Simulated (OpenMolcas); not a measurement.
# C2H5FNSi (SMILES C=C[Si](N)F), step by step

Wanted: a series of 8 runs (UHF/6-31G*, CASSCF(5,5)/6-31G*, CASPT2(5,5)/6-31G*, CASPT2[IPEA 0](5,5)/6-31G*, SC-NEVPT2(5,5)/6-31G*, PC-NEVPT2(5,5)/6-31G*, MC-PDFT[tPBE](5,5)/6-31G*, MC-PDFT[ftPBE](5,5)/6-31G*) of C2H5FNSi. 

The calculation is run with OpenMolcas 26.06.

**1. Starting point**

C2H5FNSi has 10 atoms, charge 0, and is taken as a doublet. As SMILES, `C=C[Si](N)F`. The C2–Si3 distance was set to 2.401 Å, away from the relaxed value.

Bond lengths: C1–C2 1.333 Å, Si3–N4 1.701 Å, Si3–F5 1.613 Å, C1–H6 1.086 Å, C1–H7 1.086 Å, C2–H8 1.088 Å, N4–H9 1.005 Å, N4–H10 1.009 Å. Angles: N4–Si3–F5 114.5°, C1–C2–H8 118.8°, C2–C1–H6 122.1°, C2–C1–H7 121.6°, Si3–N4–H9 122.4°, Si3–N4–H10 121.7°, H6–C1–H7 116.3°, H9–N4–H10 112.4°. A long bond or contact: C2–Si3 2.401 Å.

**2. The energy at UHF/6-31G(d) (spherical functions) (run 1)**

coord.xyz

```xyz
10

C     -1.140357     1.459058    -1.203138
C     -1.076257     0.127458    -1.178238
Si     0.666000    -1.076600    -0.046200
N      1.160300    -0.187000     1.316700
F      0.086700    -2.544300     0.286300
H     -1.914557     1.989458    -1.750338
H     -0.415957     2.073258    -0.675838
H     -1.810357    -0.443642    -1.743438
H      2.016600    -0.382500     1.806100
H      0.500900     0.322900     1.884900
```

step1.inp

```
>>> EXPORT MOLCAS_PRINT=2

&GATEWAY
  BasLib=$CurrDir
  Coord=coord.xyz
  Basis=6-31Gs
  Group=NoSym

&SEWARD

&SCF
  UHF
  Spin=2
  Scramble=0.25
  PrOrbitals=1 2
```

The basis set 6-31G* is read from a file made from the Basis Set Exchange's data (not shown).

On the command line:

```
export MOLCAS_MEM=1860
pymolcas step1.inp > step1.log
```

Output:

```text
--- Start Module: gateway ---
[...]
--- Stop Module: gateway /rc=_RC_ALL_IS_WELL_ ---
--- Start Module: seward ---
[...]
      Basis functions           84
--- Stop Module: seward /rc=_RC_ALL_IS_WELL_ ---
[...]
--- Start Module: scf ---
[...]
       Convergence after  28 Iterations
[...]
::    Total SCF energy                               -521.4242305770
[...]
      Total spin, S                                     0.5901210440
[...]
      Total electronic charge=   47.000000
      Total            charge=   -0.000000
[...]
      Dipole Moment (debye):
      Origin of the operator (angstrom)=    0.0921   -0.6493   -0.0719
                   X=  1.0241E+00               Y=  1.4097E+00               Z=  1.3401E+00           Total=  2.1981E+00
      Quadrupole Moment (debye*angstrom):
[...]
--- Stop Module: scf /rc=_RC_ALL_IS_WELL_ ---
[...]
```

Wall time 9 s (1 thread of Intel Xeon 6975P-C (Granite Rapids), shared host); peak memory 0.47 GiB.

**3. The energy at CASSCF(5,5)/6-31G(d) (spherical functions) (run 2)**

coord.xyz is that of step 2.

step2.input

```
&GATEWAY
 BasLib = $CurrDir
 Coord = coord.xyz
 Basis = 6-31Gs
 Group = NoSym

&SEWARD

&RASSCF
 FileOrb = $CurrDir/step1.UnaOrb
 Spin = 2
 Nactel = 5 0 0
 Inactive = 21
 Ras2 = 5
 OrbListing = Nothing
```

The basis set 6-31G* is read from a file made from the Basis Set Exchange's data (not shown).

On the command line:

```
export MOLCAS_MEM=1860
pymolcas step2.input > step2.log
```

Output:

```text
--- Start Module: gateway ---
[...]
--- Stop Module: gateway /rc=_RC_ALL_IS_WELL_ ---
--- Start Module: seward ---
[...]
      Basis functions           84
--- Stop Module: seward /rc=_RC_ALL_IS_WELL_ ---
[...]
--- Start Module: rasscf ---
[...]
      Number of active orbitals                  5
[...]
      Spin quantum number                      0.5
[...]
      Active orbitals                            5
[...]
      Number of CSFs                            75
[...]
      Number of root(s) required                 1
[...]
      Convergence after 13 iterations
[...]
      printout of CI-coefficients larger than  0.05 for root  1
      energy=    -521.477400
      conf/sym  11111     Coeff  Weight
             1  22u00  -0.96142 0.92433
             9  u2d0u  -0.05509 0.00303
            15  0220u   0.06170 0.00381
            30  20u20  -0.19537 0.03817
            36  uduud   0.05759 0.00332
            41  02u02  -0.13124 0.01722
      Natural orbitals and occupation numbers for root  1
      sym 1:   1.942145   1.912197   1.001772   0.088076   0.055811
      ************************************************************************************************************************
      *                                                    Final results                                                     *
[...]
::    RASSCF root number  1 Total energy:   -521.47740047
[...]
      Total electronic charge=   47.000000
      Total            charge=   -0.000000
[...]
      Dipole Moment (debye):
      Origin of the operator (angstrom)=    0.0921   -0.6493   -0.0719
                   X=  9.9085E-01               Y=  1.4683E+00               Z=  1.2100E+00           Total=  2.1452E+00
      Quadrupole Moment (debye*angstrom):
[...]
--- Stop Module: rasscf /rc=_RC_ALL_IS_WELL_ ---
[...]
```

It took 6 s on 1 thread of Intel Xeon 6975P-C (Granite Rapids), shared host; peak memory 0.47 GiB.

Runs 3 to 7 aren't shown in full; the table further down has their settings and results.

**4. The energy at MC-PDFT[ftPBE](5,5)/6-31G(d) (spherical functions) (run 8)**

coord.xyz is that of step 3.

step8.input

```
* C2H5FNSi MC-PDFT
>>> EXPORT MOLCAS_PRINT=2
&GATEWAY
BasLib=$CurrDir
Coord=coord.xyz
Basis=6-31Gs
Group=NoSym
&SEWARD
&RASSCF
FileOrb=$CurrDir/step2.RasOrb
Spin=2
Nactel=5 0 0
Inactive=21
Ras2=5
OrbListing=Nothing
&MCPDFT
KSDFT=FT:PBE
```

The basis set 6-31G* is read from a file made from the Basis Set Exchange's data (not shown).

On the command line:

```
export MOLCAS_MEM=1860
pymolcas step8.input > step8.log
```

Output:

```text
--- Start Module: gateway ---
[...]
--- Stop Module: gateway /rc=_RC_ALL_IS_WELL_ ---
[...]
      Basis functions           84
[...]
--- Start Module: rasscf ---
[...]
      Number of active orbitals                  5
[...]
      Spin quantum number                      0.5
[...]
      Active orbitals                            5
[...]
      Number of CSFs                            75
[...]
      Number of root(s) required                 1
[...]
      Convergence after  4 iterations
[...]
      printout of CI-coefficients larger than  0.05 for root  1
      energy=    -521.477400
      conf/sym  11111     Coeff  Weight
             1  22u00  -0.96142 0.92433
             9  u2d0u  -0.05509 0.00303
            15  0220u   0.06170 0.00381
            30  20u20  -0.19537 0.03817
            36  uduud   0.05760 0.00332
            41  02u02  -0.13124 0.01722
      Natural orbitals and occupation numbers for root  1
      sym 1:   1.942145   1.912196   1.001772   0.088077   0.055810
      ************************************************************************************************************************
      *                                                    Final results                                                     *
[...]
::    RASSCF root number  1 Total energy:   -521.47740047
[...]
      Total electronic charge=   47.000000
      Total            charge=   -0.000000
[...]
      Dipole Moment (debye):
      Origin of the operator (angstrom)=    0.0921   -0.6493   -0.0719
                   X=  9.9086E-01               Y=  1.4683E+00               Z=  1.2100E+00           Total=  2.1452E+00
      Quadrupole Moment (debye*angstrom):
[...]
--- Stop Module: rasscf /rc=_RC_ALL_IS_WELL_ ---
[...]
--- Start Module: mcpdft ---
[...]
::    MCPDFT root number  1 Total energy:   -522.93791002
--- Stop Module: mcpdft /rc=_RC_ALL_IS_WELL_ ---
[...]
```

Wall time 5.1 s (1 thread of Intel Xeon 6975P-C (Granite Rapids), shared host); peak memory 0.46 GiB.

**5. Overview of the runs**

```
run                                             level  scramble           active rule  energy (Eh)  dipole moment (D) of the reference  wall time
  1                  UHF/6-31G* (spherical functions)      0.25                     –  -521.424231                                2.20        9 s
  2          CASSCF(5,5)/6-31G* (spherical functions)         –  uhf natural orbitals  -521.477400                                2.15        6 s
  3          CASPT2(5,5)/6-31G* (spherical functions)         –  uhf natural orbitals  -522.080979                                2.15      5.4 s
  4  CASPT2[IPEA 0](5,5)/6-31G* (spherical functions)         –  uhf natural orbitals  -522.085065                                2.15      5.7 s
  5       SC-NEVPT2(5,5)/6-31G* (spherical functions)         –  uhf natural orbitals  -522.077011                                2.15      5.4 s
  6       PC-NEVPT2(5,5)/6-31G* (spherical functions)         –  uhf natural orbitals  -522.077702                                2.15      5.1 s
  7   MC-PDFT[tPBE](5,5)/6-31G* (spherical functions)         –  uhf natural orbitals  -522.780686                                2.15      5.4 s
  8  MC-PDFT[ftPBE](5,5)/6-31G* (spherical functions)         –  uhf natural orbitals  -522.937910                                2.15      5.1 s
```

**6. What came out**

| quantity | value |
| --- | --- |
| run 8, MC-PDFT[ftPBE](5,5)/6-31G*: total energy | -522.93791 Eh |
| run 8, MC-PDFT[ftPBE](5,5)/6-31G*: dipole moment (CASSCF density) | 2.15 D |

**Reading.** Below the UHF energy at the same shape and in the same basis (6-31G*): CASSCF(5,5) -53.2 mEh; CASPT2(5,5) -656.7 mEh; CASPT2[IPEA 0](5,5) -660.8 mEh; SC-NEVPT2(5,5) -652.8 mEh; PC-NEVPT2(5,5) -653.5 mEh. Active-space methods hold only the correlation inside their space unless a perturbation or CI step follows. Spin contamination of the reference: run 1 ⟨S²⟩ = 0.94. All runs together took 47 s, the longest 9 s.
